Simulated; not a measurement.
# Sn2Ge60P2 defect cell: relaxing cell and atoms, part 2 of 4

The task, for Sn2Ge60P2 defect cell: 4 runs in a chain (relaxing cell and atoms).

DFT PBEsol, scalar-relativistic, plane waves, PAW, and further levels as typed in the inputs.

**3. Relaxing cell and atoms**

Against the reference cell of the series, the lattice is replaced; atoms are rattled by 0.01 Å.

Input file input.yaml:

```yaml
crystal:
  lattice:
    - [11.35347024, 0.0, 0.0]
    - [0.0, 11.35347024, 0.0]
    - [0.0, 0.0, 11.35347024]
  atoms:
    - { symbol: Sn, position: [0.0003886279, 0.7497085736, 0.252140994] }
    - { symbol: Sn, position: [-0.0002220397, 9.6543e-05, 0.5013938303] }
    - { symbol: P, position: [0.624199159, 0.1244788935, 0.1251652387] }
    - { symbol: P, position: [-0.0002905455, 0.2489494273, 0.7498195472] }
    - { symbol: Ge, position: [-0.0003160522, 0.0005315305, -0.0014663257] }
    - { symbol: Ge, position: [-0.0006167093, 0.2510141313, 0.2516359148] }
    - { symbol: Ge, position: [0.2486689712, 0.0005679739, 0.2491362924] }
    - { symbol: Ge, position: [0.249245294, 0.2492320593, -0.0003721399] }
    - { symbol: Ge, position: [0.1258776522, 0.1256274921, 0.1250520935] }
    - { symbol: Ge, position: [0.1246800001, 0.3750028968, 0.3749066977] }
    - { symbol: Ge, position: [0.3756985118, 0.1244437193, 0.3749945436] }
    - { symbol: Ge, position: [0.3749109809, 0.3749539276, 0.1252195079] }
    - { symbol: Ge, position: [0.2501740966, 0.0011757186, 0.749923481] }
    - { symbol: Ge, position: [0.2513753789, 0.2497306083, 0.4995792199] }
    - { symbol: Ge, position: [0.125088729, 0.1253130659, 0.6252374714] }
    - { symbol: Ge, position: [0.1261379458, 0.3760035196, 0.8754354972] }
    - { symbol: Ge, position: [0.3747037591, 0.1249113801, 0.876244904] }
    - { symbol: Ge, position: [0.375194878, 0.3738454868, 0.6243926392] }
    - { symbol: Ge, position: [-0.0005086667, 0.5010148481, -9.43887e-05] }
    - { symbol: Ge, position: [0.2519906749, 0.5005783425, 0.2501099284] }
    - { symbol: Ge, position: [0.2496162372, 0.7508562838, -0.0002120155] }
    - { symbol: Ge, position: [0.124274122, 0.6255004045, 0.1250112374] }
    - { symbol: Ge, position: [0.1260473104, 0.8749351799, 0.3724812212] }
    - { symbol: Ge, position: [0.3756952644, 0.6233461084, 0.3763553179] }
    - { symbol: Ge, position: [0.3766042361, 0.8746238759, 0.1239741446] }
    - { symbol: Ge, position: [-0.001230526, 0.5007686237, 0.4998219767] }
    - { symbol: Ge, position: [-0.0005270282, 0.7497855989, 0.7518395386] }
    - { symbol: Ge, position: [0.2503055624, 0.5006568273, 0.7506842909] }
    - { symbol: Ge, position: [0.2508970131, 0.7509348256, 0.4993742297] }
    - { symbol: Ge, position: [0.1248104652, 0.6243299315, 0.624373616] }
    - { symbol: Ge, position: [0.1260054263, 0.8745580598, 0.8749302844] }
    - { symbol: Ge, position: [0.3743897669, 0.624477338, 0.8756942705] }
    - { symbol: Ge, position: [0.3746076706, 0.8745753543, 0.6254347197] }
    - { symbol: Ge, position: [0.5004408232, 0.0006979563, 0.0001504073] }
    - { symbol: Ge, position: [0.4984553261, 0.2505551576, 0.2504389224] }
    - { symbol: Ge, position: [0.7508967634, -0.0007455594, 0.252220297] }
    - { symbol: Ge, position: [0.7489145291, 0.2506402917, 4.04768e-05] }
    - { symbol: Ge, position: [0.6245709394, 0.3757188396, 0.3747521197] }
    - { symbol: Ge, position: [0.8729428124, 0.1239718752, 0.3754030997] }
    - { symbol: Ge, position: [0.8769711732, 0.3736953247, 0.1249850748] }
    - { symbol: Ge, position: [0.5012777887, 0.0005345241, 0.4996691577] }
    - { symbol: Ge, position: [0.498747586, 0.2484311834, 0.7493412536] }
    - { symbol: Ge, position: [0.7496755093, -0.0019809962, 0.7485082314] }
    - { symbol: Ge, position: [0.7502674499, 0.2496397645, 0.4993351543] }
    - { symbol: Ge, position: [0.624641062, 0.1242842499, 0.6258169451] }
    - { symbol: Ge, position: [0.6264444518, 0.3768264156, 0.8756251814] }
    - { symbol: Ge, position: [0.875658083, 0.1262886769, 0.8765312048] }
    - { symbol: Ge, position: [0.8762905348, 0.3760677646, 0.6244410057] }
    - { symbol: Ge, position: [0.4985910048, 0.5007725856, -8.26465e-05] }
    - { symbol: Ge, position: [0.4999509656, 0.7492166089, 0.2488541376] }
    - { symbol: Ge, position: [0.7512350115, 0.5004096554, 0.2490619321] }
    - { symbol: Ge, position: [0.7503438778, 0.750269169, 0.0004596388] }
    - { symbol: Ge, position: [0.6269670381, 0.6249694348, 0.1238729233] }
    - { symbol: Ge, position: [0.6250321863, 0.8744306969, 0.375483172] }
    - { symbol: Ge, position: [0.8751854433, 0.6253051946, 0.3745005482] }
    - { symbol: Ge, position: [0.8753643633, 0.8745505726, 0.1254555958] }
    - { symbol: Ge, position: [0.4997348783, 0.4990149211, 0.5004390936] }
    - { symbol: Ge, position: [0.499378081, 0.7512717531, 0.7503901505] }
    - { symbol: Ge, position: [0.7504119491, 0.5000892633, 0.7499477235] }
    - { symbol: Ge, position: [0.7478978253, 0.7510764731, 0.4992831161] }
    - { symbol: Ge, position: [0.6258422639, 0.6244376076, 0.624873936] }
    - { symbol: Ge, position: [0.6248025363, 0.8740853059, 0.8748487607] }
    - { symbol: Ge, position: [0.87541956, 0.6246351968, 0.8738866106] }
    - { symbol: Ge, position: [0.8744951186, 0.8752200361, 0.6260104418] }
scf:
  occupations: { method: gaussian, width: 0.05 }
output:
  forces: true
  stress: false
  eigenvalues: true
hamiltonian:
  xc: pbesol
relax:
  f_tol: 0.01
  max_steps: 80
  cell: { stress_tol: 0.03, fix: [a, b, angles] }
kpoints:
  mp_grid: { grid: [2, 2, 2] }
```

The run is started by

```
$ dft run input.yaml --threads 8 --pin off --max-ram 24576MiB --backend cpu --events-out ev --progress --plain --runs-dir out
```

Output:

```text
Warning: RAYON_NUM_THREADS=8 ignored (pool sized by the plan → 8); use --threads N
[... 8 set-up lines as earlier in the session ...]
Crystal: 64 atoms, lattice volume = 1463.477 Å³
Basis set: ecut = 420 eV, 28425 PW (Γ), exchange–correlation on 160×160×160 points (8 copies of the dense FFT grid, shifted against one another)
Bands: 527, of which v1, the nominal top of the filled ones, is band 439 counted from 1 (438 counted from 0)
[... 2 set-up lines as earlier in the session ...]
k-points: 8
[... 13 set-up lines as earlier in the session ...]
SCF iter   1: F=—  HF=-268586.907308 eV  |F-HF|=—  |Δ(HF+E_count)|=         —  Δρ=2.87e-3  dr2=1.32e-1  ethr=1.77e-3  ⟨swp⟩=6.6  Hψ=15593  notcnv=0  defer=91
preconditioner: auto → LDOS  [metal: Δε(μ)=0.014 eV  Ē_g=22.018 eV  σ=0.050 eV  W_gap=0.15  n_scr=388 (ndim 8)  ℏωp=28.8 eV  f_vac=0.069  D(μ)=9.94/eV (n_scr^D=32)  β→1.0]
SCF iter   2: F=—  HF=-268586.849273 eV  |F-HF|=—  |Δ(HF+E_count)|=   5.80e-2  Δρ=7.29e-4  dr2=1.87e-2  ethr=1.51e-5  ⟨swp⟩=3.9  Hψ=9542  notcnv=0  defer=571
SCF iter   3: F=—  HF=-268586.848470 eV  |F-HF|=—  |Δ(HF+E_count)|=   8.03e-4  Δρ=4.64e-4  dr2=8.89e-3  ethr=2.13e-6  ⟨swp⟩=2.1  Hψ=7080  notcnv=0  defer=571
SCF iter   4: F=—  HF=-268586.846209 eV  |F-HF|=—  |Δ(HF+E_count)|=   2.26e-3  Δρ=1.49e-4  dr2=8.39e-4  ethr=1.01e-6  ⟨swp⟩=3.0  Hψ=7377  notcnv=0  defer=571
SCF iter   5: F=—  HF=-268586.846009 eV  |F-HF|=—  |Δ(HF+E_count)|=   2.00e-4  Δρ=4.56e-5  dr2=1.25e-4  ethr=9.56e-8  ⟨swp⟩=2.1  Hψ=7080  notcnv=0  defer=571
SCF iter   6: F=—  HF=-268586.845971 eV  |F-HF|=—  |Δ(HF+E_count)|=   3.82e-5  Δρ=1.06e-5  dr2=3.18e-6  ethr=1.43e-8  ⟨swp⟩=2.2  Hψ=4762  notcnv=0  defer=571
SCF iter   7: F=—  HF=-268586.845947 eV  |F-HF|=—  |Δ(HF+E_count)|=   2.35e-5  Δρ=4.46e-6  dr2=5.98e-7  ethr=3.62e-10  ⟨swp⟩=3.0  Hψ=7226  notcnv=0  defer=556
SCF iter   8: F=-268586.845948 eV  HF=-268586.845948 eV  |F-HF|=3.25e-8  |Δ(HF+E_count)|=   1.02e-7  Δρ=1.44e-6  dr2=8.30e-8  ethr=1.14e-11  ⟨swp⟩=11.5  Hψ=24137  notcnv=0
SCF 1 converged in 8 iterations: F = -268586.845948 eV  dr2 = 8.30e-8
relax step   1: F+E_penalty+E_count = -268586.84594753 eV  Δ(F+E_penalty+E_count) = +0.000e0 eV  max|allowed force component| = 1.775e0 eV/Å  Δτ_max = 0.0000 Å  P = +1.379 GPa  Ω = 1463.477 Å³  fix = [a, b, alpha, beta, gamma]  reactions: a +1.399, b +1.303 GPa; alpha +0.129, beta -0.091, gamma -0.027 GPa/rad  (8 SCF iters, dr2 threshold 1.00e-7 eV, accepted)
[... 13 lines left out ...]
relax step   2: F+E_penalty+E_count = -268587.90292064 eV  Δ(F+E_penalty+E_count) = -1.057e0 eV  max|allowed force component| = 3.090e-1 eV/Å  Δτ_max = 0.1951 Å  P = +0.084 GPa  Ω = 1483.531 Å³  energy of the carried Pulay correction = -3.118e-3 eV  fix = [a, b, alpha, beta, gamma]  reactions: a +0.437, b +0.215 GPa; alpha +0.015, beta +0.075, gamma -0.025 GPa/rad  (6 SCF iters, dr2 threshold 6.40e-6 eV, accepted)
[... 22 lines left out ...]
relax step   4: F+E_penalty+E_count = -268587.98108021 eV  Δ(F+E_penalty+E_count) = -1.605e-2 eV  max|allowed force component| = 1.412e-2 eV/Å  Δτ_max = 0.0178 Å  P = +0.335 GPa  Ω = 1478.518 Å³  energy of the carried Pulay correction = -2.343e-3 eV  fix = [a, b, alpha, beta, gamma]  reactions: a +0.624, b +0.385 GPa; alpha +0.007, beta +0.105, gamma -0.003 GPa/rad  (5 SCF iters, dr2 threshold 1.11e-6 eV, accepted)
[... 22 lines left out ...]
relax step   6: F+E_penalty+E_count = -268587.98345792 eV  Δ(F+E_penalty+E_count) = -2.217e-3 eV  max|allowed force component| = 3.056e-3 eV/Å  Δτ_max = 0.0000 Å  P = +0.337 GPa  Ω = 1478.473 Å³  fix = [a, b, alpha, beta, gamma]  reactions: a +0.626, b +0.386 GPa; alpha +0.006, beta +0.105, gamma -0.003 GPa/rad  stress off target by 6.03e-4 GPa on what of the cell is left free  SCF on the basis re-selected at this cell (its energy is not comparable with the rows above)  (8 SCF iters)
[... 1 line left out ...]
SCF converged after 8 iterations
Free energy (F): -268587.983458 eV
Harris-Foulkes:  -268587.983458 eV  (|F-HF|=5.82e-11)
Internal energy: -268587.973021 eV  (E = F + TS)
E sigma→0 (E₀):  -268587.978239 eV
Entropy (-TS):   -0.010437 eV (-0.163 meV/atom)
Fermi energy:    8.612100 eV
--- Per-component energies (eV) ---
  E_band       = -9419.406914
  E_kinetic    = 7204.231676
  E_local      = -152489.084401  (includes V_loc(G=0)·N_el)
  E_nonlocal   = 25206.165770
  E_hartree    = 67181.254755
  E_xc         = -5376.504292
  E_vxc        = -4196.284451  (∫ρ·V_xc dr)
  E_paw        = -127977.321572  (= ΣΔE_a)
  E_vpaw       = -19506.963586  (= ΣTr[D̂ρ^β])
  E_aug_tail   = 0.017520  (compensation charges beyond the density's cutoff)
  E_ewald      = -82392.470522
  E_core_change = 55.738045  (= ΣΔE_core)
  E_smearing   = -0.010437  (= −TS)
  E_closure    = -0.000000  (closes the sum)
  Σ components = -268587.983458   (vs F -268587.983458, Δ=0.00e0)
--- Forces (eV/Å), atoms counted from 1 ---
  atom   1  Sn    -0.00098451     0.00054980     0.00027647
  atom   2  Sn    -0.00072479     0.00013109    -0.00039812
  atom   3  P     -0.00068600    -0.00057472     0.00179940
  atom   4  P      0.00175444     0.00111256    -0.00036734
  atom   5  Ge     0.00140252     0.00040662    -0.00036007
  atom   6  Ge     0.00051628     0.00062434    -0.00144489
  atom   7  Ge     0.00109838     0.00067372    -0.00008789
  atom   8  Ge     0.00135027    -0.00087988     0.00099001
  atom   9  Ge    -0.00031090    -0.00000664     0.00007822
  atom  10  Ge     0.00129679    -0.00053880     0.00132470
  atom  11  Ge     0.00054777     0.00121419     0.00022338
  atom  12  Ge    -0.00172725     0.00126665    -0.00205250
  atom  13  Ge     0.00014279    -0.00106542     0.00078492
  atom  14  Ge    -0.00000311    -0.00114554    -0.00075731
  atom  15  Ge    -0.00240865    -0.00061829    -0.00042143
  atom  16  Ge    -0.00005470    -0.00202561    -0.00078369
  atom  17  Ge     0.00039701     0.00133260    -0.00074925
  atom  18  Ge    -0.00115689     0.00178449     0.00070916
  atom  19  Ge    -0.00076475    -0.00102229    -0.00141396
  atom  20  Ge    -0.00055755    -0.00013219     0.00046158
  atom  21  Ge     0.00038019    -0.00170771     0.00071846
  atom  22  Ge    -0.00143525     0.00187471     0.00191616
  atom  23  Ge    -0.00174181    -0.00007656     0.00130655
  atom  24  Ge     0.00016237     0.00059319    -0.00286350
  atom  25  Ge    -0.00160922    -0.00010145    -0.00034596
  atom  26  Ge     0.00017446    -0.00056205    -0.00079316
  atom  27  Ge     0.00028454     0.00131907    -0.00112658
  atom  28  Ge     0.00019346     0.00091892     0.00037092
  atom  29  Ge     0.00028438    -0.00174863     0.00053733
  atom  30  Ge     0.00023227    -0.00050752     0.00054579
  atom  31  Ge     0.00076373    -0.00009340     0.00077301
  atom  32  Ge    -0.00003954     0.00054159     0.00014560
  atom  33  Ge    -0.00021545     0.00152708     0.00026354
  atom  34  Ge    -0.00055255    -0.00104840    -0.00045359
  atom  35  Ge     0.00186959    -0.00112607    -0.00140589
  atom  36  Ge    -0.00294681     0.00060813    -0.00059109
  atom  37  Ge     0.00120928    -0.00064430     0.00096772
  atom  38  Ge     0.00122956    -0.00045612     0.00128982
  atom  39  Ge     0.00299135    -0.00057050     0.00070853
  atom  40  Ge    -0.00255188     0.00136253    -0.00003080
  atom  41  Ge    -0.00114222    -0.00118611     0.00024850
  atom  42  Ge     0.00068225     0.00134306    -0.00066392
  atom  43  Ge    -0.00039279     0.00041460     0.00169350
  atom  44  Ge    -0.00012855    -0.00023569     0.00027110
  atom  45  Ge     0.00049662    -0.00050202    -0.00101476
  atom  46  Ge    -0.00023038    -0.00128295     0.00021066
  atom  47  Ge    -0.00027488    -0.00022248     0.00022240
  atom  48  Ge    -0.00143700     0.00072558     0.00009190
  atom  49  Ge     0.00033980    -0.00040927     0.00001503
  atom  50  Ge     0.00022583     0.00121221     0.00002667
  atom  51  Ge    -0.00006497     0.00020777     0.00062315
  atom  52  Ge     0.00118919    -0.00185061    -0.00031125
  atom  53  Ge    -0.00045416    -0.00015625     0.00056803
  atom  54  Ge     0.00035314    -0.00104873     0.00105877
  atom  55  Ge     0.00245045     0.00305565    -0.00156138
  atom  56  Ge     0.00082635    -0.00069859     0.00139366
  atom  57  Ge    -0.00061841    -0.00009374    -0.00177588
  atom  58  Ge     0.00007122     0.00054073    -0.00095466
  atom  59  Ge     0.00036244     0.00037435     0.00032576
  atom  60  Ge    -0.00022994    -0.00187787     0.00114818
  atom  61  Ge    -0.00092425    -0.00112809     0.00007607
  atom  62  Ge     0.00146961    -0.00001670     0.00082938
  atom  63  Ge    -0.00103149    -0.00003343    -0.00048559
  atom  64  Ge     0.00065192     0.00167961    -0.00177931
  max |Σ_I F_I| component: 4.22e-7 eV/Å
--- Stress (GPa, compression-positive) ---
        0.625802       0.002804      -0.105494
        0.002804       0.385869      -0.006348
       -0.105494      -0.006348       0.000603
  P = ⅓ Tr σ = 0.3374 GPa (3.374 kbar)
--- Band table (eV; the first three rows and the last of 8) ---
[... 4 lines left out ...]
--- Relaxed structure (5 steps of the walk, 5 accepted, 1 SCFs on fresh bases) ---
  F+E_penalty+E_count = -268587.98345792 eV   max|allowed force component| = 3.056e-3 eV/Å   (the final SCF, on the basis selected at the relaxed cell)
  cell:  # Å, volume = 1478.4732 Å³
    - [11.35347024, -1.0958344046627125e-210, 2.027915268769932e-112]
    - [-1.0958344046627125e-210, 11.35347024, -3.331794267101926e-113]
    - [2.027915268769932e-112, -3.331794267101926e-113, 11.469809814756186]
  atoms:
    - { symbol: Sn, position: [-0.0012282062585763068, 0.7491130396245103, 0.24816437662598262] }
    - { symbol: Sn, position: [-0.0025164649619284244, 0.002124209041676568, 0.5013462704234395] }
    - { symbol: P, position: [0.6225374175592067, 0.12677646989998584, 0.12390212625278613] }
    - { symbol: P, position: [0.0007976481575655905, 0.2518011087085659, 0.7522160211558822] }
    - { symbol: Ge, position: [0.0024924500180892144, 0.0029024648967724827, -0.0031814991420534493] }
    - { symbol: Ge, position: [0.0006233921529845423, 0.25218270169539747, 0.24825386372791394] }
    - { symbol: Ge, position: [0.2540635217121494, 0.0017940969590243244, 0.2484223179683979] }
    - { symbol: Ge, position: [0.2488931357336763, 0.248678389861498, -0.000632439082369798] }
    - { symbol: Ge, position: [0.12525020928936967, 0.12491374487890713, 0.1257840451471262] }
    - { symbol: Ge, position: [0.1254970972790676, 0.3752742599306421, 0.3746474831532634] }
    - { symbol: Ge, position: [0.37604054405956083, 0.12440320821687029, 0.3755329128531693] }
    - { symbol: Ge, position: [0.376361999029118, 0.3733153185127324, 0.12312443384698728] }
    - { symbol: Ge, position: [0.25205935024770687, 0.0006948363124065612, 0.7541617878351822] }
    - { symbol: Ge, position: [0.2520828929551905, 0.25358964408488976, 0.5002290598317579] }
    - { symbol: Ge, position: [0.12975513580944587, 0.13456522195201562, 0.6336315271172525] }
    - { symbol: Ge, position: [0.12333531888816335, 0.37321437341775027, 0.8727254076679574] }
    - { symbol: Ge, position: [0.37742950046327256, 0.1264810122005632, 0.8771272765603926] }
    - { symbol: Ge, position: [0.3765155350447083, 0.37631174080066276, 0.6245691012785412] }
    - { symbol: Ge, position: [-0.002415456906611658, 0.4961714986126703, -0.0030496568514247688] }
    - { symbol: Ge, position: [0.25298699259095736, 0.4974157279129689, 0.24988490499122387] }
    - { symbol: Ge, position: [0.2527788835688109, 0.7501470705724055, -0.0019859600513469793] }
    - { symbol: Ge, position: [0.13153544283812674, 0.6164516553742408, 0.11684358325435563] }
    - { symbol: Ge, position: [0.13874397515907833, 0.8754590078908164, 0.3756873646540309] }
    - { symbol: Ge, position: [0.37605512758153814, 0.6236971797386265, 0.3751913336210436] }
    - { symbol: Ge, position: [0.37698430939608524, 0.8752343995040673, 0.1258109877165583] }
    - { symbol: Ge, position: [0.00202051091735979, 0.49741641356948485, 0.5028796292959635] }
    - { symbol: Ge, position: [0.00016297641897666988, 0.7477311767605977, 0.7519701104357942] }
    - { symbol: Ge, position: [0.2495568714174386, 0.4995406201340019, 0.7480831478069135] }
    - { symbol: Ge, position: [0.2545141061992063, 0.7482164707761114, 0.5019445068495478] }
    - { symbol: Ge, position: [0.12530154020687512, 0.6258262028967869, 0.6248243127783957] }
    - { symbol: Ge, position: [0.12547383305356666, 0.8740679324142423, 0.8749810292335254] }
    - { symbol: Ge, position: [0.3752607120237289, 0.6245602559759094, 0.8741026575112345] }
    - { symbol: Ge, position: [0.37544008307877963, 0.8755208631658637, 0.6261253260494998] }
    - { symbol: Ge, position: [0.5021742776303015, 0.0016085700976648087, 0.0023214680403648314] }
    - { symbol: Ge, position: [0.5011076379380252, 0.24790013718276505, 0.24920797901049904] }
    - { symbol: Ge, position: [0.7431576219063739, 0.004210931866945621, 0.24520985613599736] }
    - { symbol: Ge, position: [0.748889987151465, 0.24948156592243828, 0.0010514155368150878] }
    - { symbol: Ge, position: [0.6249078020931751, 0.3745411956115849, 0.3751813304722978] }
    - { symbol: Ge, position: [0.8670645515453085, 0.1330339099566026, 0.366528029434651] }
    - { symbol: Ge, position: [0.8739636864245943, 0.3753841236866192, 0.12635782450739172] }
    - { symbol: Ge, position: [0.49972365704453625, -0.0003682047332315989, 0.5005648160658873] }
    - { symbol: Ge, position: [0.5000821672372483, 0.25016957392241174, 0.749393296195062] }
    - { symbol: Ge, position: [0.7493889884289682, 0.0005746670752486961, 0.7495397541770326] }
    - { symbol: Ge, position: [0.7489940067406674, 0.2508113372180922, 0.5012009978475821] }
    - { symbol: Ge, position: [0.6245562404648791, 0.12476280940377261, 0.6245990037501561] }
    - { symbol: Ge, position: [0.6231136093834272, 0.3744850607847301, 0.8760606076578903] }
    - { symbol: Ge, position: [0.8767467742640543, 0.12703114829715503, 0.8726930035904937] }
    - { symbol: Ge, position: [0.8776963701739661, 0.3723201950588573, 0.6281729249726857] }
    - { symbol: Ge, position: [0.4998908837328441, 0.500939729275629, 0.00020862767797065433] }
    - { symbol: Ge, position: [0.49992780624401434, 0.7491389955341251, 0.25039500463397435] }
    - { symbol: Ge, position: [0.7479803546869532, 0.49900410726892025, 0.25082472976511505] }
    - { symbol: Ge, position: [0.7480034422527617, 0.7498620018068668, -0.0019003938233391755] }
    - { symbol: Ge, position: [0.6251176309401516, 0.6253647114708367, 0.12542312373786568] }
    - { symbol: Ge, position: [0.6231058259713659, 0.8755842177287936, 0.3743257923218687] }
    - { symbol: Ge, position: [0.8685094831334287, 0.617744055042362, 0.3830002778491622] }
    - { symbol: Ge, position: [0.8673345182746753, 0.8840017777612544, 0.11566230994191835] }
    - { symbol: Ge, position: [0.500004661965825, 0.4994824312457111, 0.4993561049013638] }
    - { symbol: Ge, position: [0.49981137433520334, 0.7507946836946935, 0.7508672415230332] }
    - { symbol: Ge, position: [0.7510840986610958, 0.4983813123489829, 0.7524529130894668] }
    - { symbol: Ge, position: [0.7455921018136219, 0.7479679630705323, 0.5015806698541375] }
    - { symbol: Ge, position: [0.6233318338499667, 0.6229379171339354, 0.6262298222575146] }
    - { symbol: Ge, position: [0.625432569647826, 0.8766461775035344, 0.8757410299415914] }
    - { symbol: Ge, position: [0.8750740620707163, 0.6245170997278889, 0.8760691639504994] }
    - { symbol: Ge, position: [0.8685646911698733, 0.867001974740613, 0.6311253692661333] }
```

Wall time 7.8 min (8 threads of Intel Xeon Platinum 8488C (Sapphire Rapids), shared host); peak memory 18 GiB.

Step by step:

```csv
step,E - E(step 1) (eV/cell),largest force component (eV/Å),pressure (GPa),volume (Å³)
1,0.0000,1.7747,1.38,1463.48
2,-1.0570,0.3090,0.08,1483.53
3,-1.1191,0.1335,0.46,1476.16
4,-1.1351,0.0141,0.34,1478.52
5,-1.1353,0.0031,0.34,1478.47
6,-1.1375,0.0031,0.34,1478.47
```

Step 1 is the start. Step 6 repeats the geometry before it on a plane-wave basis chosen anew for that cell, so its energy need not be comparable with the rows above.

|  | before | after | change |
| --- | --- | --- | --- |
| a (Å) | 11.353 | 11.353 | 0.0 % |
| b (Å) | 11.353 | 11.353 | 0.0 % |
| c (Å) | 11.353 | 11.470 | +1.0 % |
| volume (Å³/atom) | 22.87 | 23.10 | +1.0 % |
| shortest distance (Å) | 2.425 | 2.397 | -1.2 % |
| space group (0.01 Å) | P1 | P1 | same |

(Continued in part 3 of 4.)
